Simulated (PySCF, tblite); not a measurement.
# C3H11GeNO2Si: geometry, infrared bands, NMR shifts, electronic excitations and core binding energies, part 2 of 2

tblite 0.8.0 and PySCF 2.14.0. Atoms count from 0. The steps go on from the part before.

## Step 6: TDDFT and polarisability: CAM-B3LYP/def2-SVPD

Job settings and geometry (Å):

```
{"job": {"kind": "uv", "xc": "CAM-B3LYP", "basis": "def2-SVPD", "ip": true}, "charge": 0, "multiplicity": 1}
C     -0.841525    -0.943369     0.940149
N     -1.486384    -0.344828    -0.199061
C     -2.754715    -0.901473    -0.607851
C     -0.967343     0.691970    -0.896820
O     -1.513027     1.218821    -1.854567
Ge     0.761472     1.605605    -0.549984
O      1.796444     0.932945     0.755556
Si     3.229686     0.100261     0.816062
H     -0.604396    -2.003978     0.747884
H      0.090523    -0.412869     1.173206
H     -1.497888    -0.897949     1.825824
H     -2.645365    -1.967616    -0.868456
H     -3.497341    -0.817181     0.203193
H     -3.109835    -0.346110    -1.484533
H      0.439257     3.047426    -0.140859
H      1.559432     1.524207    -1.861057
H      2.966572    -1.372601     0.872603
H      4.064047     0.385832    -0.393734
H      3.979937     0.501605     2.040933
```

Method: TDDFT CAM-B3LYP/def2-SVPD, vertical, gas phase, core orbitals frozen in the response.

The log of the run:

```text
coarse grid: 72040 points
cycle   1  E = -2691.8418435999  dE =  3.289e-01  |g| = 1.166e+00  |ddm| = 6.351e+00
cycle   2  E = -2691.3442358802  dE =  4.976e-01  |g| = 2.011e+00  |ddm| = 4.316e+00
cycle   3  E = -2692.0932199939  dE = -7.490e-01  |g| = 1.917e-01  |ddm| = 2.667e+00
cycle   4  E = -2692.0976727508  dE = -4.453e-03  |g| = 1.121e-01  |ddm| = 2.798e-01
cycle   5  E = -2692.0998087872  dE = -2.136e-03  |g| = 2.638e-02  |ddm| = 2.046e-01
cycle   6  E = -2692.0999277004  dE = -1.189e-04  |g| = 5.996e-03  |ddm| = 4.061e-02
cycle   7  E = -2692.0999358222  dE = -8.122e-06  |g| = 1.831e-03  |ddm| = 1.654e-02
final grid: 151088 points
cycle   8  E = -2692.0998220491  dE = -3.965e-07  |g| = 1.981e-03  |ddm| = 9.620e-03
cycle   9  E = -2692.0998211804  dE =  8.687e-07  |g| = 3.028e-03  |ddm| = 5.117e-03
cycle  10  E = -2692.0998229434  dE = -1.763e-06  |g| = 3.240e-04  |ddm| = 2.797e-03
cycle  11  E = -2692.0998229648  dE = -2.135e-08  |g| = 1.195e-04  |ddm| = 3.946e-04
cycle  12  E = -2692.0998229703  dE = -5.533e-09  |g| = 4.039e-05  |ddm| = 4.019e-04
cycle  13  E = -2692.0998229709  dE = -5.357e-10  |g| = 1.200e-05  |ddm| = 1.117e-04
converged SCF energy = -2692.0998229709

Static polarisability (au): isotropic 109.223, principal 87.535 113.471 126.663

Singlet excitations
state   eV       nm        f      main configurations
  1   5.1101    242.6   0.00427   H->L+1 0.77, H->L 0.10
  2   6.3195    196.2   0.10471   H->L 0.38, H-1->L+1 0.36
  3   6.6758    185.7   0.07989   H-1->L 0.31, H->L 0.28, H-1->L+1 0.19
  4   6.7400    184.0   0.04684   H-1->L+1 0.28, H-1->L 0.25, H-1->L+2 0.20
  5   6.8110    182.0   0.04342   H->L+2 0.71, H->L+4 0.14
  6   7.1845    172.6   0.00769   H-1->L+2 0.45, H-1->L 0.23, H-1->L+3 0.09
  7   7.3848    167.9   0.03129   H-2->L 0.39, H->L+3 0.25, H->L+8 0.10
  8   7.4576    166.3   0.02265   H-3->L 0.55, H-2->L 0.12, H-3->L+2 0.09
  9   7.5351    164.5   0.11055   H->L+3 0.36, H-3->L 0.16, H->L+5 0.15
 10   7.6003    163.1   0.01073   H-1->L+3 0.50, H-1->L+4 0.22, H-1->L+2 0.12

Triplet excitations (Tamm-Dancoff, eV): 4.5343 4.7274 6.1204 6.6283
Vertical ionisation energy (delta-SCF) = 9.1227 eV
```

Run time: 12 min. Hardware: 1 thread of Arm Neoverse N1, shared host; peak memory 1.3 GiB.

The orbitals next to the gap, with their largest atomic shares:

```tsv
orbital	eV	atoms
HOMO−3	-10.26	O6 39 %, Si7 19 %, H17 17 %
HOMO−2	-10.17	O6 35 %, Si7 17 %, H16 14 %
HOMO−1	-8.72	N1 42 %, O4 25 %, C3 7 %
HOMO	-8.56	O4 50 %, C3 16 %, Ge5 11 %
LUMO	0.64	Ge5 23 %, Si7 20 %, O6 8 %
LUMO+1	0.84	C3 24 %, Ge5 20 %, O4 16 %
LUMO+2	1.06	Ge5 18 %, Si7 16 %, C3 8 %
```

With each of the 10 states as a Gaussian band of 0.4 eV half-width at 1/e, the curve within the window shown has maxima at 243 nm (ε 170), 187 nm (ε 8,800), 166 nm (ε 7,300) L/(mol cm). Beyond the last state computed it falls off for lack of states. The curve at chosen wavelengths:

```json
{"nm": "157", "ε (L/mol/cm)": "2717"}
{"nm": "162", "ε (L/mol/cm)": "6140"}
{"nm": "166", "ε (L/mol/cm)": "7312"}
{"nm": "171", "ε (L/mol/cm)": "6379"}
{"nm": "176", "ε (L/mol/cm)": "6107"}
{"nm": "180", "ε (L/mol/cm)": "7246"}
{"nm": "185", "ε (L/mol/cm)": "8651"}
{"nm": "190", "ε (L/mol/cm)": "8596"}
{"nm": "194", "ε (L/mol/cm)": "7556"}
{"nm": "199", "ε (L/mol/cm)": "5587"}
{"nm": "204", "ε (L/mol/cm)": "3496"}
{"nm": "208", "ε (L/mol/cm)": "2112"}
{"nm": "213", "ε (L/mol/cm)": "961"}
{"nm": "218", "ε (L/mol/cm)": "385"}
{"nm": "223", "ε (L/mol/cm)": "167"}
{"nm": "227", "ε (L/mol/cm)": "123"}
{"nm": "232", "ε (L/mol/cm)": "134"}
{"nm": "237", "ε (L/mol/cm)": "160"}
{"nm": "241", "ε (L/mol/cm)": "172"}
{"nm": "246", "ε (L/mol/cm)": "168"}
{"nm": "251", "ε (L/mol/cm)": "145"}
{"nm": "255", "ε (L/mol/cm)": "118"}
{"nm": "260", "ε (L/mol/cm)": "84"}
{"nm": "265", "ε (L/mol/cm)": "54"}
{"nm": "269", "ε (L/mol/cm)": "36"}
{"nm": "274", "ε (L/mol/cm)": "21"}
```

Further results of this job:

```tsv
property	computed
dipole moment (D)	2.88
polarisability (Å³)	16.19
HOMO–LUMO gap (eV)	9.20
−ε(HOMO) (eV)	8.56
```

## Step 7: Nuclear shieldings: PBE/pcSseg-1

Same as in step 6 but for these lines:

```diff
@@ -1,2 +1,2 @@
-{"job": {"kind": "uv", "xc": "CAM-B3LYP", "basis": "def2-SVPD", "ip": true}, "charge": 0, "multiplicity": 1}
+{"job": {"kind": "nmr", "xc": "PBE", "basis": "pcSseg-1", "pop": false}, "charge": 0, "multiplicity": 1}
 C     -0.841525    -0.943369     0.940149
```

Method: GIAO PBE/pcSseg-1 NMR shielding, non-relativistic, gas phase.

The log of the run:

```text
coarse grid: 72040 points
cycle   1  E = -2691.2157102947  dE =  2.252e-01  |g| = 1.676e+00  |ddm| = 4.034e+00
cycle   2  E = -2688.2538435603  dE =  2.962e+00  |g| = 3.862e+00  |ddm| = 4.807e+00
cycle   3  E = -2691.3880603077  dE = -3.134e+00  |g| = 1.009e+00  |ddm| = 4.511e+00
cycle   4  E = -2691.5609714899  dE = -1.729e-01  |g| = 3.590e-01  |ddm| = 8.699e-01
cycle   5  E = -2691.5641920997  dE = -3.221e-03  |g| = 3.383e-01  |ddm| = 5.081e-01
cycle   6  E = -2691.5863108600  dE = -2.212e-02  |g| = 5.282e-02  |ddm| = 2.768e-01
cycle   7  E = -2691.5868032640  dE = -4.924e-04  |g| = 2.710e-02  |ddm| = 7.907e-02
cycle   8  E = -2691.5869517158  dE = -1.485e-04  |g| = 6.936e-03  |ddm| = 2.304e-02
cycle   9  E = -2691.5869603500  dE = -8.634e-06  |g| = 2.053e-03  |ddm| = 5.413e-03
final grid: 151088 points
cycle  10  E = -2691.5868458451  dE =  4.007e-06  |g| = 4.788e-03  |ddm| = 7.379e-03
cycle  11  E = -2691.5868097591  dE =  3.609e-05  |g| = 1.385e-02  |ddm| = 1.593e-02
cycle  12  E = -2691.5868498649  dE = -4.011e-05  |g| = 2.361e-03  |ddm| = 1.182e-02
cycle  13  E = -2691.5868510465  dE = -1.182e-06  |g| = 2.541e-04  |ddm| = 1.889e-03
cycle  14  E = -2691.5868510581  dE = -1.160e-08  |g| = 6.965e-05  |ddm| = 2.640e-04
cycle  15  E = -2691.5868510591  dE = -9.468e-10  |g| = 9.870e-06  |ddm| = 6.639e-05
converged SCF energy = -2691.5868510591

GIAO shielding tensors (ppm)
atom      isotropic    diamagn.    paramagn.     s11        s22        s33       span
  0 C      145.547     251.985    -106.437    122.654    133.429    180.559     57.905
  1 N      115.130     330.921    -215.791    -15.097    155.418    205.069    220.166
  2 C      148.416     243.786     -95.370    117.790    146.852    180.606     62.816
  3 C        7.835     253.498    -245.663    -61.441     18.181     66.765    128.206
  4 O     -112.791     402.845    -515.636   -438.996   -186.548    287.173    726.169
  5 Ge    1378.951    2755.709   -1376.759   1233.997   1326.279   1576.576    342.579
  6 O      291.929     402.318    -110.389    204.222    310.051    361.515    157.293
  7 Si     369.685     879.702    -510.016    313.136    328.697    467.224    154.088
  8 H       28.594      32.605      -4.011     25.318     26.066     34.397      9.078
  9 H       26.223      33.716      -7.493     19.026     25.736     33.906     14.880
 10 H       28.709      31.375      -2.666     24.859     26.552     34.715      9.856
 11 H       29.123      28.385       0.738     24.403     27.155     35.810     11.407
 12 H       29.139      27.473       1.666     24.423     27.037     35.956     11.533
 13 H       26.554      29.185      -2.631     21.436     27.132     31.094      9.658
 14 H       26.012      27.936      -1.924     19.600     21.849     36.587     16.988
 15 H       26.064      29.096      -3.032     19.883     22.486     35.823     15.940
 16 H       25.897      29.810      -3.913     22.058     24.889     30.743      8.685
 17 H       25.934      28.088      -2.154     22.727     24.205     30.871      8.144
 18 H       25.978      27.508      -1.530     22.610     23.857     31.466      8.857
```

Run time: 99 s. Hardware: 1 thread of Arm Neoverse N1, shared host; peak memory 0.98 GiB.

In short: δ C3 172.2, C0 33.0, N1 149.9, O4 447.4, H16 5.26, H14 5.16 ppm (means over like atoms).

## Step 8: Core holes by ΔSCF: SCAN, X2C

Same as in step 7 but for these lines:

```diff
@@ -1,2 +1,2 @@
-{"job": {"kind": "nmr", "xc": "PBE", "basis": "pcSseg-1", "pop": false}, "charge": 0, "multiplicity": 1}
+{"job": {"kind": "xps"}, "charge": 0, "multiplicity": 1}
 C     -0.841525    -0.943369     0.940149
```

Method: delta-SCF UKS SCAN, pcX-2 on the ionised atom, pcseg-1 elsewhere, spin-free X2C.

The log of the run:

```text
ground state, core basis on atom 0 (C), 215 functions
  cycle   1  E = -2709.93420407  |g| = 1.04e+00
  cycle   2  E = -2708.53471146  |g| = 2.70e+00
  cycle   3  E = -2710.11700226  |g| = 4.12e-01
  cycle   4  E = -2710.14232490  |g| = 2.54e-01
  cycle   5  E = -2710.15459792  |g| = 7.44e-02
  cycle   6  E = -2710.15588717  |g| = 1.47e-02
  cycle   7  E = -2710.15592877  |g| = 6.75e-03
  cycle   8  E = -2710.15594079  |g| = 1.66e-03
  cycle   9  E = -2710.15593854  |g| = 4.83e-04
  E(ground) = -2710.33942420 Eh
hole in C 1s of atom 0
  cycle   1  E = -2698.87035629  |g| = 1.50e+00
  cycle   2  E = -2696.23314797  |g| = 2.65e+00
  cycle   3  E = -2698.73259461  |g| = 1.21e+00
  cycle   4  E = -2699.34672068  |g| = 4.54e-01
  cycle   5  E = -2699.41622384  |g| = 1.80e-01
  cycle   6  E = -2699.42505566  |g| = 1.04e-01
  cycle   7  E = -2699.42924793  |g| = 2.27e-02
  cycle   8  E = -2699.42943873  |g| = 1.06e-02
  cycle   9  E = -2699.42950045  |g| = 3.04e-03
  cycle  10  E = -2699.42950470  |g| = 1.76e-03
  cycle  11  E = -2699.42950861  |g| = 1.06e-03
  cycle  12  E = -2699.42950968  |g| = 3.10e-04
  E(ion) = -2699.61126827 Eh   <S^2> = 0.7685   hole on atom = 1.000   binding energy = 291.928 eV
ground state, core basis on atom 1 (N), 215 functions
  cycle   1  E = -2710.16907273  |g| = 7.52e-02
  cycle   2  E = -2710.16896426  |g| = 3.23e-02
  cycle   3  E = -2710.16878331  |g| = 4.38e-02
  cycle   4  E = -2710.16912819  |g| = 1.62e-02
  cycle   5  E = -2710.16918966  |g| = 2.11e-03
  cycle   6  E = -2710.16919284  |g| = 2.64e-04
  E(ground) = -2710.35071979 Eh
hole in N 1s of atom 1
  cycle   1  E = -2694.53472718  |g| = 1.88e+00
  cycle   2  E = -2692.95065792  |g| = 2.65e+00
  cycle   3  E = -2694.94383245  |g| = 8.67e-01
  cycle   4  E = -2695.02774966  |g| = 7.55e-01
  cycle   5  E = -2695.25270566  |g| = 1.04e-01
  cycle   6  E = -2695.25532534  |g| = 6.99e-02
  cycle   7  E = -2695.25730213  |g| = 1.74e-02
  cycle   8  E = -2695.25741326  |g| = 5.62e-03
  cycle   9  E = -2695.25742805  |g| = 1.61e-03
  cycle  10  E = -2695.25743149  |g| = 6.65e-04
  cycle  11  E = -2695.25743320  |g| = 2.58e-04
  E(ion) = -2695.43703992 Eh   <S^2> = 0.7664   hole on atom = 1.000   binding energy = 405.822 eV
ground state, core basis on atom 3 (C), 215 functions
  cycle   1  E = -2710.16258081  |g| = 5.68e-02
  cycle   2  E = -2710.16258959  |g| = 1.04e-02
  cycle   3  E = -2710.16255816  |g| = 1.57e-02
  cycle   4  E = -2710.16260934  |g| = 5.54e-03
  cycle   5  E = -2710.16261607  |g| = 9.30e-04
  cycle   6  E = -2710.16261298  |g| = 2.03e-04
  E(ground) = -2710.34598098 Eh
hole in C 1s of atom 3
  cycle   1  E = -2698.81802406  |g| = 1.52e+00
  cycle   2  E = -2695.68805065  |g| = 2.63e+00
  cycle   3  E = -2699.07401107  |g| = 7.48e-01
  cycle   4  E = -2699.23976256  |g| = 6.25e-01
  cycle   5  E = -2699.31563267  |g| = 4.43e-01
  cycle   6  E = -2699.36497635  |g| = 2.75e-01
  cycle   7  E = -2699.40026622  |g| = 4.36e-02
  cycle   8  E = -2699.40090462  |g| = 2.53e-02
  cycle   9  E = -2699.40118832  |g| = 5.28e-03
  cycle  10  E = -2699.40123411  |g| = 3.47e-03
  cycle  11  E = -2699.40126879  |g| = 3.03e-03
  cycle  12  E = -2699.40129960  |g| = 1.65e-03
  cycle  13  E = -2699.40130879  |g| = 5.85e-04
  cycle  14  E = -2699.40130844  |g| = 2.66e-04
  E(ion) = -2699.58302875 Eh   <S^2> = 0.8010   hole on atom = 1.000   binding energy = 292.875 eV
ground state, core basis on atom 4 (O), 215 functions
  cycle   1  E = -2710.18448895  |g| = 1.01e-01
  cycle   2  E = -2710.18165289  |g| = 1.27e-01
  cycle   3  E = -2710.18340814  |g| = 8.57e-02
  cycle   4  E = -2710.18485206  |g| = 1.05e-02
  cycle   5  E = -2710.18487947  |g| = 8.00e-04
  cycle   6  E = -2710.18488091  |g| = 3.94e-04
  E(ground) = -2710.36554302 Eh
hole in O 1s of atom 4
  cycle   1  E = -2689.60483209  |g| = 2.23e+00
  cycle   2  E = -2688.81302784  |g| = 2.36e+00
  cycle   3  E = -2690.19169036  |g| = 7.51e-01
  cycle   4  E = -2690.22528867  |g| = 6.99e-01
  cycle   5  E = -2690.45838076  |g| = 6.16e-02
  cycle   6  E = -2690.45958751  |g| = 3.05e-02
  cycle   7  E = -2690.46000126  |g| = 1.04e-02
  cycle   8  E = -2690.46003292  |g| = 7.31e-03
  cycle   9  E = -2690.46005578  |g| = 1.67e-03
  cycle  10  E = -2690.46005828  |g| = 1.07e-03
  cycle  11  E = -2690.46006217  |g| = 6.99e-04
  cycle  12  E = -2690.46006323  |g| = 4.04e-04
  E(ion) = -2690.64210558 Eh   <S^2> = 0.7665   hole on atom = 1.000   binding energy = 536.702 eV
ground state, core basis on atom 6 (O), 215 functions
  cycle   1  E = -2710.19027340  |g| = 1.32e-01
  cycle   2  E = -2710.17952156  |g| = 2.51e-01
  cycle   3  E = -2710.19137807  |g| = 5.63e-02
  cycle   4  E = -2710.19176719  |g| = 3.75e-02
  cycle   5  E = -2710.19205718  |g| = 3.62e-03
  cycle   6  E = -2710.19206138  |g| = 1.41e-03
  cycle   7  E = -2710.19206140  |g| = 1.88e-04
  E(ground) = -2710.37148289 Eh
hole in O 1s of atom 6
  cycle   1  E = -2689.59638926  |g| = 2.24e+00
  cycle   2  E = -2688.14406549  |g| = 2.59e+00
  cycle   3  E = -2689.96834772  |g| = 1.00e+00
  cycle   4  E = -2690.07589067  |g| = 9.24e-01
  cycle   5  E = -2690.40522514  |g| = 3.08e-01
  cycle   6  E = -2690.43991573  |g| = 1.41e-01
  cycle   7  E = -2690.44926399  |g| = 3.16e-02
  cycle   8  E = -2690.44960983  |g| = 1.41e-02
  cycle   9  E = -2690.44971445  |g| = 2.70e-03
  cycle  10  E = -2690.44971821  |g| = 1.21e-03
  cycle  11  E = -2690.44971848  |g| = 4.83e-04
  E(ion) = -2690.63009400 Eh   <S^2> = 0.7636   hole on atom = 1.000   binding energy = 537.191 eV
ground state, core basis on atom 7 (Si), 226 functions
  cycle   1  E = -2710.25555605  |g| = 3.08e-01
  cycle   2  E = -2710.24825336  |g| = 2.27e-01
  cycle   3  E = -2710.24830618  |g| = 2.20e-01
  cycle   4  E = -2710.25766062  |g| = 2.92e-02
  cycle   5  E = -2710.25776701  |g| = 1.82e-02
  cycle   6  E = -2710.25783903  |g| = 1.88e-03
  cycle   7  E = -2710.25783783  |g| = 7.75e-04
  cycle   8  E = -2710.25783810  |g| = 2.08e-04
  E(ground) = -2710.39896657 Eh
hole in Si 1s of atom 7
  cycle   1  E = -2641.31307127  |g| = 4.35e+00
  cycle   2  E = -2636.44421592  |g| = 3.09e+00
  cycle   3  E = -2603.66667779  |g| = 5.99e+00
  cycle   4  E = -2638.68637357  |g| = 1.84e+00
  cycle   5  E = -2641.95774879  |g| = 9.53e-01
  cycle   6  E = -2642.27452504  |g| = 4.75e-01
  cycle   7  E = -2642.34580865  |g| = 2.16e-01
  cycle   8  E = -2642.35921998  |g| = 1.28e-01
  cycle   9  E = -2642.36619132  |g| = 2.41e-02
  cycle  10  E = -2642.36646627  |g| = 7.34e-03
  cycle  11  E = -2642.36648815  |g| = 2.52e-03
  cycle  12  E = -2642.36649292  |g| = 1.16e-03
  cycle  13  E = -2642.36649117  |g| = 3.56e-04
  E(ion) = -2642.51605051 Eh   <S^2> = 0.7523   hole on atom = 1.000   binding energy = 1847.188 eV
hole in Si 2p of atom 7
  cycle   1  E = -2705.97440500  |g| = 1.23e+00
  cycle   2  E = -2702.20196760  |g| = 2.44e+00
  cycle   3  E = -2705.81942184  |g| = 9.60e-01
  cycle   4  E = -2706.24512357  |g| = 3.32e-01
  cycle   5  E = -2706.23931978  |g| = 3.58e-01
  cycle   6  E = -2706.29192680  |g| = 8.00e-02
  cycle   7  E = -2706.29482235  |g| = 3.25e-02
  cycle   8  E = -2706.29521354  |g| = 1.30e-02
  cycle   9  E = -2706.29528032  |g| = 4.12e-03
  cycle  10  E = -2706.29528636  |g| = 1.46e-03
  cycle  11  E = -2706.29528602  |g| = 5.35e-04
  cycle  12  E = -2706.29528756  |g| = 1.01e-04
  E(ion) = -2706.44790392 Eh   <S^2> = 0.7518   hole on atom = 1.003   binding energy = 107.514 eV
  2p3/2 = 107.273 eV   2p1/2 = 107.897 eV
```

Wall time 4.4 min (1 thread of Arm Neoverse N1, shared host); peak memory 0.71 GiB.

Binding energies by hole, beside the orbital energy of the ground state; the difference holds orbital relaxation and, for a density functional, its self-interaction error:

```tsv
hole	stands for	environment	ΔSCF (eV; 2p as the shell's mean)	−ε (eV)	⟨S²⟩
C1s on C0	C0, C2	methyl carbon bonded to N	291.93	274.8	0.769
N1s on N1	N1	amide-type nitrogen	405.82	387.3	0.766
C1s on C3	C3	carbonyl carbon	292.87	276.3	0.801
O1s on O4	O4	amide-type carbonyl oxygen	536.70	516.0	0.766
O1s on O6	O6	oxygen bonded to Ge, Si	537.19	516.4	0.764
Si1s on Si7	Si7	silicon bonded to O, 3 H	1847.19	1793.9	0.752
Si2p on Si7	Si7	silicon bonded to O, 3 H	107.48	96.6	0.752
```

Each hole run stands for the others of its class of like atoms.

With the spin-orbit splitting: Si7 2p3/2 107.27, 2p1/2 107.90 eV. The table gives each 2p level as the mean over the whole 2p shell (two parts 2p3/2, one part 2p1/2), which differs a little from the single hole in the log.

## Step 9: Comparing the runs: NMR shifts

Shifts (ppm) of some atoms, chosen among heavy atoms and hydrogens apart, means over like atoms, with basis size and wall time:

```tsv
run	C3	H16	H14	N1	O4	O6	Ge5	functions	time
PBE0/pcSseg-1	178.7	5.04	5.02	141.7	456.7	25.9	-109	222	92 s
PBE/pcSseg-1	172.2	5.26	5.16	149.9	447.4	42.7	-118	222	99 s
```

## Step 10: What came out

What follows sums up all 2 parts.

| quantity | value |
| --- | --- |
| strongest single infrared mode (GFN2-xTB) | 1941 cm⁻¹, 483 km/mol |
| zero-point energy (GFN2-xTB) | 82.0 kcal/mol |
| point group | C1 |
| rotational constants (main isotopes) | 1.91, 0.73, 0.56 GHz |
| 13C shifts against TMS (PBE0/pcSseg-1, means over atoms taken as alike) | 178.7, 32.8 ppm |
| 1H shifts against TMS (PBE0/pcSseg-1, means over atoms taken as alike) | 5.04, 5.02, 3.12 ppm |
| 15N shifts against NH3 (PBE0/pcSseg-1) | 141.7 ppm |
| 17O shifts against H2O (PBE0/pcSseg-1) | 456.7, 25.9 ppm |
| 73Ge shifts against GeMe4 (PBE0/pcSseg-1) | -109 ppm |
| 29Si shifts against TMS (PBE0/pcSseg-1) | -33.6 ppm |
| lowest singlet (CAM-B3LYP/def2-SVPD) | 5.11 eV (243 nm), f = 0.004 |
| brightest single state of those computed | state 9, 7.54 eV, f = 0.111 |
| lowest triplet | 4.53 eV |
| vertical ionisation energy (ΔSCF) | 9.12 eV |
| C1s binding energies, SCAN/pcX-2 | C3 292.87, C0 291.93 eV |
| O1s binding energies, SCAN/pcX-2 | O6 537.19, O4 536.70 eV |
| N1s binding energies, SCAN/pcX-2 | N1 405.82 eV |
| Si1s binding energies, SCAN/pcX-2 | Si7 1847.19 eV |
| Si2p binding energies, SCAN/pcX-2 | Si7 107.48 eV |
| range of the shift of O6 | 25.9 to 42.7 ppm |

What this shows: Relaxing lowered the energy by 1.071 eV in 158 steps; the close pair that moved most is Ge5–Si7, from 2.805 to 3.230 Å (GFN2-xTB). No mode is imaginary among the 51: a minimum at this level. The strongest single mode, at 1941 cm⁻¹, moves mainly H15. GFN2-xTB is a fitted tight-binding method: band positions and strengths are rough. Its intensities can rank the bands wrongly. The optimisation took 26 steps and gained 0.340 eV; among the close pairs (by a distance rule), Si7–H17 changed most, from 1.434 to 1.497 Å (PBE0/def2-SVP). At PBE0/pcSseg-1: The largest span, 789 ppm, is at O4, where the paramagnetic term is -525 ppm. The lowest singlet, at 5.11 eV, is HOMO→LUMO+1 0.77, HOMO→LUMO 0.10 and is weak; of the 10 states computed, the strongest absorption comes from state 9 at 7.54 eV. The lowest triplet lies 0.58 eV below the lowest singlet (triplets in Tamm-Dancoff, singlets in full TDDFT). ΔSCF puts the ionisation energy at 9.12 eV, 0.56 eV above −ε(HOMO). C3 (carbonyl carbon) binds its C1s electron 0.95 eV more tightly than C0 (methyl carbon bonded to N). The O1s levels kept as sound span 0.49 eV, from O4 (amide-type carbonyl oxygen) up to O6 (oxygen bonded to Ge, Si). In ppm, O6 moves most: its shift spreads over 16.8 ppm, from 25.9 (PBE0/pcSseg-1) to 42.7 (PBE/pcSseg-1). Spin-orbit coupling is left out, which matters for shieldings and couplings at and beside the heavy atoms.
